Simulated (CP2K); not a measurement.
# Two attempts at BH3S3 (SMILES SB(S)S)

Aim: energy and gradient of BH3S3 at GFN2-xTB.

Program for the calculation: CP2K 2026.2.

2 further runs of the same task are left out: 2 set aside as unsound or not needed.

## (1) The structure to begin with

BH3S3: 7 atoms, total charge 0, spin state singlet. As SMILES, `SB(S)S`. The coordinates come from a PBE0-D4/def2-TZVP relaxation.

Bond lengths: S1–B2 1.806 Å, B2–S3 1.803 Å, B2–S4 1.801 Å, S1–H5 1.343 Å, S3–H6 1.341 Å, S4–H7 1.342 Å. Angles: S1–B2–S3 115.1°, S1–B2–S4 118.6°, S3–B2–S4 126.3°, B2–S1–H5 97.0°, B2–S3–H6 97.7°, B2–S4–H7 98.6°.

## (2) Try one

File run.inp:

```
&FORCE_EVAL
 METHOD QUICKSTEP
 &DFT
  CHARGE 1
  &QS
   METHOD XTB
   EPS_DEFAULT 1.0E-10
   &XTB
    GFN_TYPE TBLITE
    &TBLITE
     METHOD GFN2
    &END TBLITE
    CHECK_ATOMIC_CHARGES F
   &END XTB
  &END QS
  &POISSON
   PERIODIC NONE
   POISSON_SOLVER ANALYTIC
  &END POISSON
  &SCF
   SCF_GUESS ATOMIC
   EPS_SCF 1.0E-06
   MAX_SCF 150
   ADDED_MOS 4
   &DIAGONALIZATION
    ALGORITHM STANDARD
   &END DIAGONALIZATION
   &MIXING
    METHOD DIRECT_P_MIXING
    ALPHA 0.4
   &END MIXING
  &END SCF
  &PRINT
   &MOMENTS
    PERIODIC F
    REFERENCE COM
    MAX_MOMENT 1
   &END MOMENTS
   &MO ON
    ENERGIES T
    OCCUPATION_NUMBERS T
    NDIGITS 6
    &EACH
     QS_SCF 0
    &END EACH
    ADD_LAST NUMERIC
   &END MO
   &HIRSHFELD OFF
   &END HIRSHFELD
  &END PRINT
 &END DFT
 &SUBSYS
  &CELL
   ABC 15.3 14.7 15.2
   PERIODIC NONE
  &END CELL
  &COORD
   SCALED T
   S    0.41128431   0.58297279   0.51858553
   B    0.49861765   0.50159184   0.50458553
   S    0.54996405   0.46434694   0.60511184
   S    0.52640850   0.46539456   0.39488816
   H    0.39161765   0.59260544   0.43296711
   H    0.60838235   0.40739456   0.56909868
   H    0.59145425   0.40778231   0.41507237
  &END COORD
 &END SUBSYS
 &PRINT
  &FORCES ON
  &END FORCES
 &END PRINT
&END FORCE_EVAL

&GLOBAL
 PROJECT_NAME run
 RUN_TYPE ENERGY_FORCE
 PRINT_LEVEL MEDIUM
&END GLOBAL
```

Run with:

```sh
$ OMP_NUM_THREADS=1 cp2k.psmp run.inp > run.out
```

What it wrote:

```text
CP2K| version string:                                       CP2K version 2026.2
[...]
 GLOBAL| Method name                                                        CP2K
[...]
 GLOBAL| Run type                                                   ENERGY_FORCE
[...]
                             - Atoms:                                          7
[...]
                             - Spherical basis functions:                     34
[...]
 Number of electrons:                                                         23
[...]
  *** SCF run converged in    22 steps ***
[...]
  Fermi energy:                                                -0.60034603593394
[...]
 TB_DIPOLE| Moment [Debye]          1.06020200      -1.03203282      -1.05839982
 TB_DIPOLE| Derivative [a.u.]       0.00000000       0.00000000       0.00000000
[...]
 ENERGY| Total FORCE_EVAL ( QS ) energy [hartree]            -12.047818865641625
 FORCES| Atomic forces [hartree/bohr]
 FORCES|   Atom     x               y               z               |f|
 FORCES|      1 -3.39193005E-03  2.77497137E-03 -2.20236666E-03   4.90469922E-03
 FORCES|      2 -6.22802810E-04  6.08400278E-04  7.72185918E-04   1.16374625E-03
 FORCES|      3  2.43020815E-03 -1.97429010E-03  1.58908776E-03   3.51125803E-03
 FORCES|      4  3.37348510E-03 -3.13884831E-03 -1.88168737E-03   4.97730025E-03
 FORCES|      5 -1.24720066E-03  1.26444023E-03  1.74079665E-03   2.48690402E-03
 FORCES|      6  7.22139836E-04 -4.10704816E-04  2.45735209E-03   2.59398221E-03
 FORCES|      7 -1.26389957E-03  8.76031351E-04 -2.47536841E-03   2.91415885E-03
 FORCES| Sum     5.70290343E-17  4.07660017E-17 -8.02309608E-17
 FORCES| Total atomic force                                       1.06541939E-16
[...]
```

Run time: 0.44 s. Hardware: 1 thread of Arm Neoverse N1, shared host; peak memory 0.14 GiB.

## (3) What went wrong

The program ended normally, but the settings are unsound, so its numbers aren't properties of the molecule.

Cause: the electron count doesn't fit the spin or reference typed: an even count needs an odd multiplicity, an odd count an even one. To mend it: charge 0 in place of 1. That is the species meant; for the charge typed, the multiplicity would have to change.

## (4) The mended input

File calc.inp:

```
&GLOBAL
 PROJECT calc
 RUN_TYPE ENERGY_FORCE
 PRINT_LEVEL MEDIUM
&END
&FORCE_EVAL
 METHOD QS
 &DFT
  CHARGE 0
  MULTIPLICITY 1
  # Quickstep
  &QS
   METHOD XTB
   EPS_DEFAULT 1.0E-10
   &XTB
    GFN_TYPE TBLITE
    &TBLITE
     METHOD GFN2
    &END
    CHECK_ATOMIC_CHARGES F
   &END
  &END
  &POISSON
   PERIODIC NONE
   POISSON_SOLVER ANALYTIC
  &END
  # self-consistent field
  &SCF
   SCF_GUESS ATOMIC
   EPS_SCF 1.0E-06
   MAX_SCF 150
   ADDED_MOS 4
   &DIAGONALIZATION
    ALGORITHM STANDARD
   &END
   &MIXING
    METHOD DIRECT_P_MIXING
    ALPHA 0.4
   &END
  &END
  # extra output
  &PRINT
   &MOMENTS
    PERIODIC F
    REFERENCE COM
    MAX_MOMENT 1
   &END
   &MO ON
    ENERGIES T
    OCCUPATION_NUMBERS T
    NDIGITS 6
    &EACH
     QS_SCF 0
    &END
    ADD_LAST NUMERIC
   &END
   &HIRSHFELD OFF
   &END
  &END
 &END
 # atoms, cell and kinds
 &SUBSYS
  &CELL
   ABC [angstrom] 15.3 14.7 15.2
   PERIODIC NONE
  &END
  &COORD
   SCALED T
   S    0.41128431   0.58297279   0.51858553
   B    0.49861765   0.50159184   0.50458553
   S    0.54996405   0.46434694   0.60511184
   S    0.52640850   0.46539456   0.39488816
   H    0.39161765   0.59260544   0.43296711
   H    0.60838235   0.40739456   0.56909868
   H    0.59145425   0.40778231   0.41507237
  &END
 &END
 &PRINT
  &FORCES ON
  &END
 &END
&END
```

Run with:

```sh
$ OMP_NUM_THREADS=1 cp2k.psmp calc.inp > calc.out
```

What it wrote:

```text
CP2K| version string:                                       CP2K version 2026.2
[...]
 GLOBAL| Method name                                                        CP2K
[...]
 GLOBAL| Run type                                                   ENERGY_FORCE
[...]
                             - Atoms:                                          7
[...]
                             - Spherical basis functions:                     34
[...]
 Number of electrons:                                                         24
[...]
  *** SCF run converged in    17 steps ***
[...]
  Fermi energy:                                                -0.28891032200797
[...]
 TB_DIPOLE| Moment [Debye]          1.20524565      -1.17229427      -1.19201956
 TB_DIPOLE| Derivative [a.u.]       0.00000000       0.00000000       0.00000000
[...]
 ENERGY| Total FORCE_EVAL ( QS ) energy [hartree]            -12.549506939050236
 FORCES| Atomic forces [hartree/bohr]
 FORCES|   Atom     x               y               z               |f|
 FORCES|      1 -1.15947755E-03  3.27142965E-04 -7.31182852E-03   7.41041477E-03
 FORCES|      2 -3.70892585E-03  3.60355592E-03  3.74186263E-03   6.38304646E-03
 FORCES|      3  4.40530435E-03 -4.20816820E-03 -3.69985189E-03   7.12771282E-03
 FORCES|      4  5.41045098E-03 -4.68740891E-03  6.87677090E-04   7.19150067E-03
 FORCES|      5  7.62605910E-04 -1.25773652E-04  5.74698934E-03   5.79873031E-03
 FORCES|      6 -2.04392740E-03  2.03695084E-03  2.63713782E-03   3.90913083E-03
 FORCES|      7 -3.66603044E-03  3.05370105E-03 -1.80198647E-03   5.10019848E-03
 FORCES| Sum    -4.77048956E-18 -6.93889390E-18 -6.89552582E-17
 FORCES| Total atomic force                                       6.94674992E-17
[...]
```

It took 0.42 s on 1 thread of Arm Neoverse N1, shared host; peak memory 0.14 GiB.

## (5) Summary of results

At GFN2-xTB:

| quantity | value |
| --- | --- |
| total energy | -12.54951 Eh |
| dipole moment (from atomic charges alone) | 2.06 D |
| HOMO energy | -10.95 eV |
| LUMO energy | -6.97 eV |
| HOMO–LUMO gap | 3.99 eV |
| largest force on an atom | 0.381 eV/Å |

What this shows: The dipole comes from point charges on the atoms alone, without atomic dipoles, so it is partial. The largest force is 0.38 eV/Å: the shape isn't a stationary point for this species at this level.
